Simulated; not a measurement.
**Th2CN (R-3m): response to moved atoms and strain**

How does Th2CN (R-3m) push back when it is distorted? Each run changes the relaxed cell in one way.

Method: DFT LDA, scalar-relativistic, plane waves, PAW.

2 further runs of the same task are left out: 2 set aside as unsound or not needed.

## 1. The system as given

The structure is trigonal, space group R-3m (No. 166). The conventional cell has a = 3.694 Å, b = 3.694 Å, c = 17.905 Å, α = 90.00°, β = 90.00°, γ = 120.00°. Around C (site symmetry -3m) lie 6 Th at 2.61 Å. N (site symmetry -3m) is surrounded by 6 Th at 2.59 Å. Around Th (site symmetry 3m) lie 3 N at 2.59 Å and 3 C at 2.61 Å.

Structure file:

```cif
data_structure
_symmetry_space_group_name_H-M 'P 1'
_symmetry_Int_Tables_number 1
_cell_length_a 6.3379
_cell_length_b 6.3379
_cell_length_c 6.3379
_cell_angle_alpha 33.885
_cell_angle_beta 33.885
_cell_angle_gamma 33.885
_cell_volume 70.53
loop_
_atom_site_label
_atom_site_type_symbol
_atom_site_fract_x
_atom_site_fract_y
_atom_site_fract_z
_atom_site_occupancy
C1 C 0.00000 0.00000 0.00000 1
N1 N 0.50000 0.50000 0.50000 1
Th1 Th 0.24920 0.24920 0.24920 1
Th2 Th 0.75080 0.75080 0.75080 1
```

This cell comes from an earlier session at LDA: 17.632 Å³/atom at 0.00 GPa, on a 10×10×10 mesh.

The changes: atom 4 (Th) moved 0.02 Å along y; strain e5 = -0.02, atoms carried along.

## 2. Atom 4 (Th) moved 0.02 Å along y

input.yaml reads:

```yaml
crystal:
  lattice:
    - [1.8469559881, 1.0663405369, 5.9682713159]
    - [-1.8469559881, 1.0663405369, 5.9682713159]
    - [0.0, -2.1326810739, 5.9682713159]
  atoms:
    - { symbol: C, position: [0.0, 0.0, 0.0] }
    - { symbol: "N", position: [0.5, 0.5, 0.5] }
    - { symbol: Th, position: [0.2492042846, 0.2492042846, 0.2492042846] }
    - { symbol: Th, position: [0.7539216712, 0.7539216712, 0.7445438039] }
basis:
  ecutwfc: 420
  ecutrho_ratio: 4
kpoints:
  mp_grid: { grid: [10, 10, 10] }
hamiltonian:
  xc: lda
scf:
  occupations: { method: gaussian, width: 0.05 }
output:
  forces: true
  stress: true
  eigenvalues: true
```

On the command line:

```console
$ dft run input.yaml --threads 4 --pin off --max-ram 4096MiB --backend cpu --events-out ev --progress --plain --runs-dir out
```

What it wrote:

```text
Warning: RAYON_NUM_THREADS=4 ignored (pool sized by the plan → 4); use --threads N
basis.fft_grid_basis auto: the FFT boxes are laid along the combinations [[1, 0, -1], [0, 1, -1], [0, 0, 1]] of the cell's own vectors, 3.694, 3.694 and 6.338 Å long. The dense box has 25×25×45 points. Along the cell's own vectors, as sized, it would have 45×45×45, 3.24 times as many. basis.fft_grid_basis: typed keeps the cell's own vectors: state it where this run's energies or levels are differenced outside the engine with another run's, or held beside a run that keeps those vectors.
Engine: dft, aarch64-unknown-linux-gnu
Pseudopotentials: kind: paw
Pseudopotential: C, paw, valence charge 4, recommended cutoff 420 eV (normal), C.paw
Pseudopotential: N, paw, valence charge 5, recommended cutoff 420 eV (normal), N.paw
Pseudopotential: Th, paw, valence charge 12, recommended cutoff 420 eV (normal), Th.paw
Functional definition: SPW92
  exchange = slater_x
  correlation = pw_c
Crystal: 4 atoms, lattice volume = 70.526 Å³
Basis set: ecut = 420 eV, 1399 PW (Γ), FFT grids on a1−a3, a2−a3, a3
Bands: 21, of which v1, the nominal top of the filled ones, is band 17 counted from 1 (16 counted from 0)
Symmetry: 2 space group operations
Space group: Cm (ITA 8), of the structure as read, at distance tolerance 4.1e-5 Å
k-points: 282 of 1000 (time reversal used)
Non-local potential: C, projectors of the file, l = 0: 2, l = 1: 2, l = 2: 1
Non-local potential: N, projectors of the file, l = 0: 2, l = 1: 2, l = 2: 1
Non-local potential: Th, projectors of the file, l = 0: 3, l = 1: 2, l = 2: 2, l = 3: 3
PAW form: soft (Blöchl's): semilocal exchange-correlation on the pseudo side does not see the compensation charge
PAW frozen core: C, regenerated for the run's functional, and the local potential with it (the file was generated under x = pbe(κ = 0.804, μ = 0.2195149727645171), c = pbe(β = 0.06672455060314922))
PAW frozen core: N, regenerated for the run's functional, and the local potential with it (the file was generated under x = pbe(κ = 0.804, μ = 0.2195149727645171), c = pbe(β = 0.06672455060314922))
PAW frozen core: Th, regenerated for the run's functional, and the local potential with it (the file was generated under x = pbe(κ = 0.804, μ = 0.2195149727645171), c = pbe(β = 0.06672455060314922))
PAW one-centre angular grid: C, 110 points (default); XC on 64 Gauss nodes
PAW one-centre angular grid: N, 110 points (default); XC on 64 Gauss nodes
PAW one-centre angular grid: Th, 590 points (default); XC on 64 Gauss nodes
Initial density: superposition of atomic densities (neutral atoms: chi_scale 0, normalization atom), corrected by the library's trained network
Initial wavefunctions: pseudopotential atomic-orbital guess
Functional: x = slater, c = lda
SCF iter   1: F=—  HF=-26365.531731 eV  |F-HF|=—  |Δ(HF+E_count)|=         —  Δρ=6.35e-3  dr2=3.92e-2  ethr=1.77e-3  ⟨swp⟩=4.8  Hψ=26776  notcnv=0
preconditioner: auto → Kerker (q_TF=auto, 2.404 Å⁻¹)  [metal: Δε(μ)=0.015 eV  Ē_g=11.183 eV  σ=0.050 eV  W_gap=0.17  n_scr=16 (ndim 8)  ℏωp=23.8 eV  f_vac=0.000  D(μ)=1.90/eV (n_scr^D=16)]
SCF iter   2: F=—  HF=-26365.523018 eV  |F-HF|=—  |Δ(HF+E_count)|=   8.71e-3  Δρ=2.63e-3  dr2=2.86e-3  ethr=1.19e-4  ⟨swp⟩=2.7  Hψ=12061  notcnv=0  defer=92
SCF iter   3: F=—  HF=-26365.522423 eV  |F-HF|=—  |Δ(HF+E_count)|=   5.95e-4  Δρ=1.23e-3  dr2=1.16e-3  ethr=8.67e-6  ⟨swp⟩=2.0  Hψ=7292  notcnv=0  defer=92
SCF iter   4: F=—  HF=-26365.522166 eV  |F-HF|=—  |Δ(HF+E_count)|=   2.57e-4  Δρ=1.88e-4  dr2=5.26e-5  ethr=3.53e-6  ⟨swp⟩=3.0  Hψ=11158  notcnv=0  defer=92
SCF iter   5: F=—  HF=-26365.522157 eV  |F-HF|=—  |Δ(HF+E_count)|=   9.21e-6  Δρ=4.43e-5  dr2=1.43e-6  ethr=1.59e-7  ⟨swp⟩=2.5  Hψ=9330  notcnv=0  defer=92
SCF iter   6: F=—  HF=-26365.522157 eV  |F-HF|=—  |Δ(HF+E_count)|=   2.06e-7  Δρ=1.50e-5  dr2=4.01e-7  ethr=4.32e-9  ⟨swp⟩=2.0  Hψ=9353  notcnv=0  defer=92
SCF iter   7: F=-26365.522156 eV  HF=-26365.522156 eV  |F-HF|=2.67e-8  |Δ(HF+E_count)|=   5.73e-8  Δρ=6.76e-6  dr2=3.76e-8  ethr=3.03e-10  ⟨swp⟩=6.2  Hψ=28693  notcnv=0
SCF 1 converged in 7 iterations: F = -26365.522156 eV  dr2 = 3.76e-8
SCF converged after 7 iterations
Free energy (F): -26365.522156 eV
Harris-Foulkes:  -26365.522156 eV  (|F-HF|=2.67e-8)
Internal energy: -26365.519959 eV  (E = F + TS)
E sigma→0 (E₀):  -26365.521058 eV
Entropy (-TS):   -0.002197 eV (-0.549 meV/atom)
Fermi energy:    15.576964 eV
--- Per-component energies (eV) ---
  E_band       = 88.312257
  E_kinetic    = 672.189607
  E_local      = -749.964656  (includes V_loc(G=0)·N_el)
  E_nonlocal   = 396.842490
  E_hartree    = 194.533400
  E_xc         = -883.344270
  E_vxc        = -497.432374  (∫ρ·V_xc dr)
  E_paw        = -23587.575402  (= ΣΔE_a)
  E_vpaw       = -122.391136  (= ΣTr[D̂ρ^β])
  E_aug_tail   = 0.000093  (compensation charges beyond the density's cutoff)
  E_ewald      = -2408.825856
  E_core_change = 0.624635  (= ΣΔE_core)
  E_smearing   = -0.002197  (= −TS)
  E_closure    = -0.000000  (closes the sum)
  Σ components = -26365.522156   (vs F -26365.522156, Δ=0.00e0)
--- Forces (eV/Å), atoms counted from 1 ---
  atom   1  C      0.00000000     0.04881077    -0.00171887
  atom   2  N      0.00000000     0.03811234     0.00106779
  atom   3  Th     0.00000000     0.02273108     0.00334609
  atom   4  Th     0.00000000    -0.10965954    -0.00269501
  max |Σ_I F_I| component: 5.34e-6 eV/Å
--- Stress (GPa, compression-positive) ---
       -0.069093       0.000000       0.000000
        0.000000       0.070565      -0.109959
        0.000000      -0.109959       0.025537
  P = ⅓ Tr σ = 0.0090 GPa (0.090 kbar)
--- Band table (eV; the first three rows and the last of 282) ---
  k-point 0: bands = ["-23.1853", "-22.9985", "-2.9005", "-0.4804", "-0.4789", "-0.2779", "-0.2765", "-0.2398", "2.9188", "7.6904", "10.6467", "12.0472", "12.0523", "14.0879", "14.3272", "14.3308", "16.9833", "16.9860", "17.0133", "17.1670", "17.7148"]
  k-point 1: bands = ["-23.1701", "-22.9923", "-2.8154", "-0.6681", "-0.5847", "-0.5151", "-0.3218", "-0.2697", "3.1535", "7.5663", "10.9455", "12.1425", "12.3573", "13.7918", "14.0740", "14.2925", "16.2667", "17.1961", "17.3123", "17.6175", "17.8141"]
  k-point 2: bands = ["-23.1290", "-22.9774", "-2.5790", "-1.2238", "-1.1017", "-0.6063", "-0.4361", "-0.3637", "3.4799", "7.4737", "11.5564", "12.2922", "12.3658", "13.8304", "13.9351", "14.2396", "15.7569", "17.3065", "17.6239", "17.6759", "17.6819"]
  k-point 281: bands = ["-23.1035", "-23.0826", "-2.0936", "-1.5692", "-0.3944", "-0.3814", "-0.3789", "-0.3658", "3.6310", "7.4492", "11.8594", "12.2973", "12.3067", "12.5063", "13.8221", "13.8318", "16.1777", "16.4129", "17.5039", "17.5084", "17.7365"]
```

Run time: 19 s. Hardware: 4 threads of an Arm CPU, shared host; peak memory 0.68 GiB.

Result: volume 17.632 Å³/atom, pressure 0.01 GPa, metallic.

Forces on the atoms, as numbers:

| atom | x (eV/Å) | y (eV/Å) | z (eV/Å) |
| --- | --- | --- | --- |
| C1 | 0.000 | 0.049 | -0.002 |
| N2 | 0.000 | 0.038 | 0.001 |
| Th3 | 0.000 | 0.023 | 0.003 |
| Th4 | 0.000 | -0.110 | -0.003 |

## 3. Strain e5 = -0.02, atoms carried along

input.yaml reads:

```yaml
crystal:
  lattice:
    - [1.787273275, 1.0663405369, 5.949801756]
    - [-1.9066387013, 1.0663405369, 5.9867408758]
    - [-0.0596827132, -2.1326810739, 5.9682713159]
  atoms:
    - { symbol: C, position: [0.0, 0.0, 0.0] }
    - { symbol: "N", position: [0.5, 0.5, 0.5] }
    - { symbol: Th, position: [0.2492042846, 0.2492042846, 0.2492042846] }
    - { symbol: Th, position: [0.7507957154, 0.7507957154, 0.7507957154] }
basis:
  ecutwfc: 420
  ecutrho_ratio: 4
kpoints:
  mp_grid: { grid: [10, 10, 10] }
hamiltonian:
  xc: lda
scf:
  occupations: { method: gaussian, width: 0.05 }
output:
  forces: true
  stress: true
  eigenvalues: true
```

On the command line:

```console
$ dft run input.yaml --threads 4 --pin off --max-ram 4096MiB --backend cpu --events-out ev --progress --plain --runs-dir out
```

What it wrote:

```text
Warning: RAYON_NUM_THREADS=4 ignored (pool sized by the plan → 4); use --threads N
basis.fft_grid_basis auto: the FFT boxes are laid along the combinations [[1, 0, -1], [0, 1, -1], [1, 0, 0]] of the cell's own vectors, 3.694, 3.694 and 6.303 Å long. The dense box has 25×25×45 points. Along the cell's own vectors, as sized, it would have 45×45×45, 3.24 times as many. basis.fft_grid_basis: typed keeps the cell's own vectors: state it where this run's energies or levels are differenced outside the engine with another run's, or held beside a run that keeps those vectors.
[... 8 set-up lines as earlier in the session ...]
Crystal: 4 atoms, lattice volume = 70.519 Å³
Basis set: ecut = 420 eV, 1393 PW (Γ), FFT grids on a1−a3, a2−a3, a1
Bands: 21, of which v1, the nominal top of the filled ones, is band 17 counted from 1 (16 counted from 0)
[... 1 set-up line as earlier in the session ...]
Space group: P-1 (ITA 2), of the structure as read, at distance tolerance 4.1e-5 Å
k-points: 504 of 1000
[... 13 set-up lines as earlier in the session ...]
SCF iter   1: F=—  HF=-26365.523991 eV  |F-HF|=—  |Δ(HF+E_count)|=         —  Δρ=6.44e-3  dr2=4.03e-2  ethr=1.77e-3  ⟨swp⟩=4.7  Hψ=47743  notcnv=0
preconditioner: auto → Kerker (q_TF=auto, 2.404 Å⁻¹)  [metal: Δε(μ)=0.006 eV  Ē_g=11.184 eV  σ=0.050 eV  W_gap=0.07  n_scr=18 (ndim 8)  ℏωp=23.8 eV  f_vac=0.000  D(μ)=2.12/eV (n_scr^D=16)]
SCF iter   2: F=—  HF=-26365.515101 eV  |F-HF|=—  |Δ(HF+E_count)|=   8.89e-3  Δρ=2.67e-3  dr2=2.91e-3  ethr=1.22e-4  ⟨swp⟩=2.7  Hψ=21635  notcnv=0  defer=164
SCF iter   3: F=—  HF=-26365.514497 eV  |F-HF|=—  |Δ(HF+E_count)|=   6.04e-4  Δρ=1.25e-3  dr2=1.17e-3  ethr=8.82e-6  ⟨swp⟩=2.0  Hψ=13215  notcnv=0  defer=164
SCF iter   4: F=—  HF=-26365.514236 eV  |F-HF|=—  |Δ(HF+E_count)|=   2.61e-4  Δρ=1.87e-4  dr2=5.07e-5  ethr=3.55e-6  ⟨swp⟩=3.0  Hψ=19976  notcnv=0  defer=164
SCF iter   5: F=—  HF=-26365.514228 eV  |F-HF|=—  |Δ(HF+E_count)|=   8.40e-6  Δρ=4.43e-5  dr2=1.43e-6  ethr=1.54e-7  ⟨swp⟩=2.5  Hψ=16620  notcnv=0  defer=164
SCF iter   6: F=—  HF=-26365.514227 eV  |F-HF|=—  |Δ(HF+E_count)|=   2.12e-7  Δρ=1.45e-5  dr2=3.75e-7  ethr=4.34e-9  ⟨swp⟩=2.0  Hψ=16665  notcnv=0  defer=164
SCF iter   7: F=-26365.514227 eV  HF=-26365.514227 eV  |F-HF|=2.75e-8  |Δ(HF+E_count)|=   5.26e-8  Δρ=6.79e-6  dr2=3.84e-8  ethr=3.03e-10  ⟨swp⟩=8.6  Hψ=49083  notcnv=0
SCF 1 converged in 7 iterations: F = -26365.514227 eV  dr2 = 3.84e-8
SCF converged after 7 iterations
Free energy (F): -26365.514227 eV
Harris-Foulkes:  -26365.514227 eV  (|F-HF|=2.75e-8)
Internal energy: -26365.511778 eV  (E = F + TS)
E sigma→0 (E₀):  -26365.513003 eV
Entropy (-TS):   -0.002449 eV (-0.612 meV/atom)
Fermi energy:    15.581195 eV
--- Per-component energies (eV) ---
  E_band       = 88.370821
  E_kinetic    = 672.220802
  E_local      = -750.083615  (includes V_loc(G=0)·N_el)
  E_nonlocal   = 396.880831
  E_hartree    = 194.597733
  E_xc         = -883.338982
  E_vxc        = -497.428428  (∫ρ·V_xc dr)
  E_paw        = -23587.598399  (= ΣΔE_a)
  E_vpaw       = -122.415606  (= ΣTr[D̂ρ^β])
  E_aug_tail   = 0.000093  (compensation charges beyond the density's cutoff)
  E_ewald      = -2408.814876
  E_core_change = 0.624635  (= ΣΔE_core)
  E_smearing   = -0.002449  (= −TS)
  E_closure    = 0.000000  (closes the sum)
  Σ components = -26365.514227   (vs F -26365.514227, Δ=0.00e0)
--- Forces (eV/Å), atoms counted from 1 ---
  atom   1  C      0.00000000     0.00000000     0.00000000
  atom   2  N      0.00000000     0.00000000     0.00000000
  atom   3  Th    -0.04538294    -0.00060194     0.00177695
  atom   4  Th     0.04538294     0.00060194    -0.00177695
  max |Σ_I F_I| component: 0.00e0 eV/Å
--- Stress (GPa, compression-positive) ---
       -0.014854       0.417121       2.035076
        0.417121       0.006607      -0.010036
        2.035076      -0.010036       0.033250
  P = ⅓ Tr σ = 0.0083 GPa (0.083 kbar)
--- Band table (eV; the first three rows and the last of 504) ---
  k-point 0: bands = ["-23.1822", "-22.9948", "-2.9011", "-0.4958", "-0.4572", "-0.2951", "-0.2567", "-0.2339", "2.9193", "7.6918", "10.6479", "12.0220", "12.0765", "14.0796", "14.3266", "14.3450", "16.9186", "16.9911", "17.0166", "17.2343", "17.7135"]
  k-point 1: bands = ["-23.1670", "-22.9887", "-2.8157", "-0.6659", "-0.5859", "-0.5106", "-0.3182", "-0.2658", "3.1567", "7.5653", "10.9469", "12.1439", "12.3568", "13.7905", "14.0681", "14.3038", "16.2693", "17.1307", "17.3834", "17.6164", "17.8184"]
  k-point 2: bands = ["-23.1259", "-22.9738", "-2.5781", "-1.2267", "-1.0977", "-0.6036", "-0.4333", "-0.3605", "3.4872", "7.4688", "11.5592", "12.2965", "12.3706", "13.8215", "13.9317", "14.2481", "15.7615", "17.3137", "17.5740", "17.6256", "17.7784"]
  k-point 503: bands = ["-23.1001", "-23.0792", "-2.0926", "-1.5678", "-0.3875", "-0.3831", "-0.3717", "-0.3680", "3.6328", "7.4497", "11.8591", "12.2932", "12.3166", "12.5058", "13.8154", "13.8395", "16.1809", "16.4163", "17.4848", "17.5307", "17.7164"]
```

It took 22 s on 4 threads of an Arm CPU, shared host; peak memory 0.89 GiB.

This gives: volume 17.630 Å³/atom, pressure 0.01 GPa, no gap.

Forces on the atoms, as numbers:

| atom | x (eV/Å) | y (eV/Å) | z (eV/Å) |
| --- | --- | --- | --- |
| Th3 | -0.045 | -0.001 | 0.002 |
| Th4 | 0.045 | 0.001 | -0.002 |

## 4. Results

| change | change of free energy (meV/atom) | largest force (eV/Å) | largest change of stress (GPa) |
| --- | --- | --- | --- |
| atom 4 (Th) moved 0.02 Å along y | 0.27 | 0.110 | 0.11 |
| strain e5 = -0.02, atoms carried along | 2.26 | 0.045 | 2.04 |

Moving atom 4 by 0.02 Å meets a restoring force of 0.110 eV/Å along the move, a force constant of about 5.5 eV/Å². The strain e5 = -0.02 changes that stress component by +2.04 GPa (compression positive), a ratio of 102 GPa; that is a secant over a finite strain with the atoms carried along, not the elastic constant. No change lowers the energy by more than 0.5 meV/atom; other distortions weren't tried. Spin–orbit coupling is left out, though the cell holds Th; in elements this heavy it can shift levels and gaps by tenths of an eV. Spin polarisation wasn't allowed in this run.
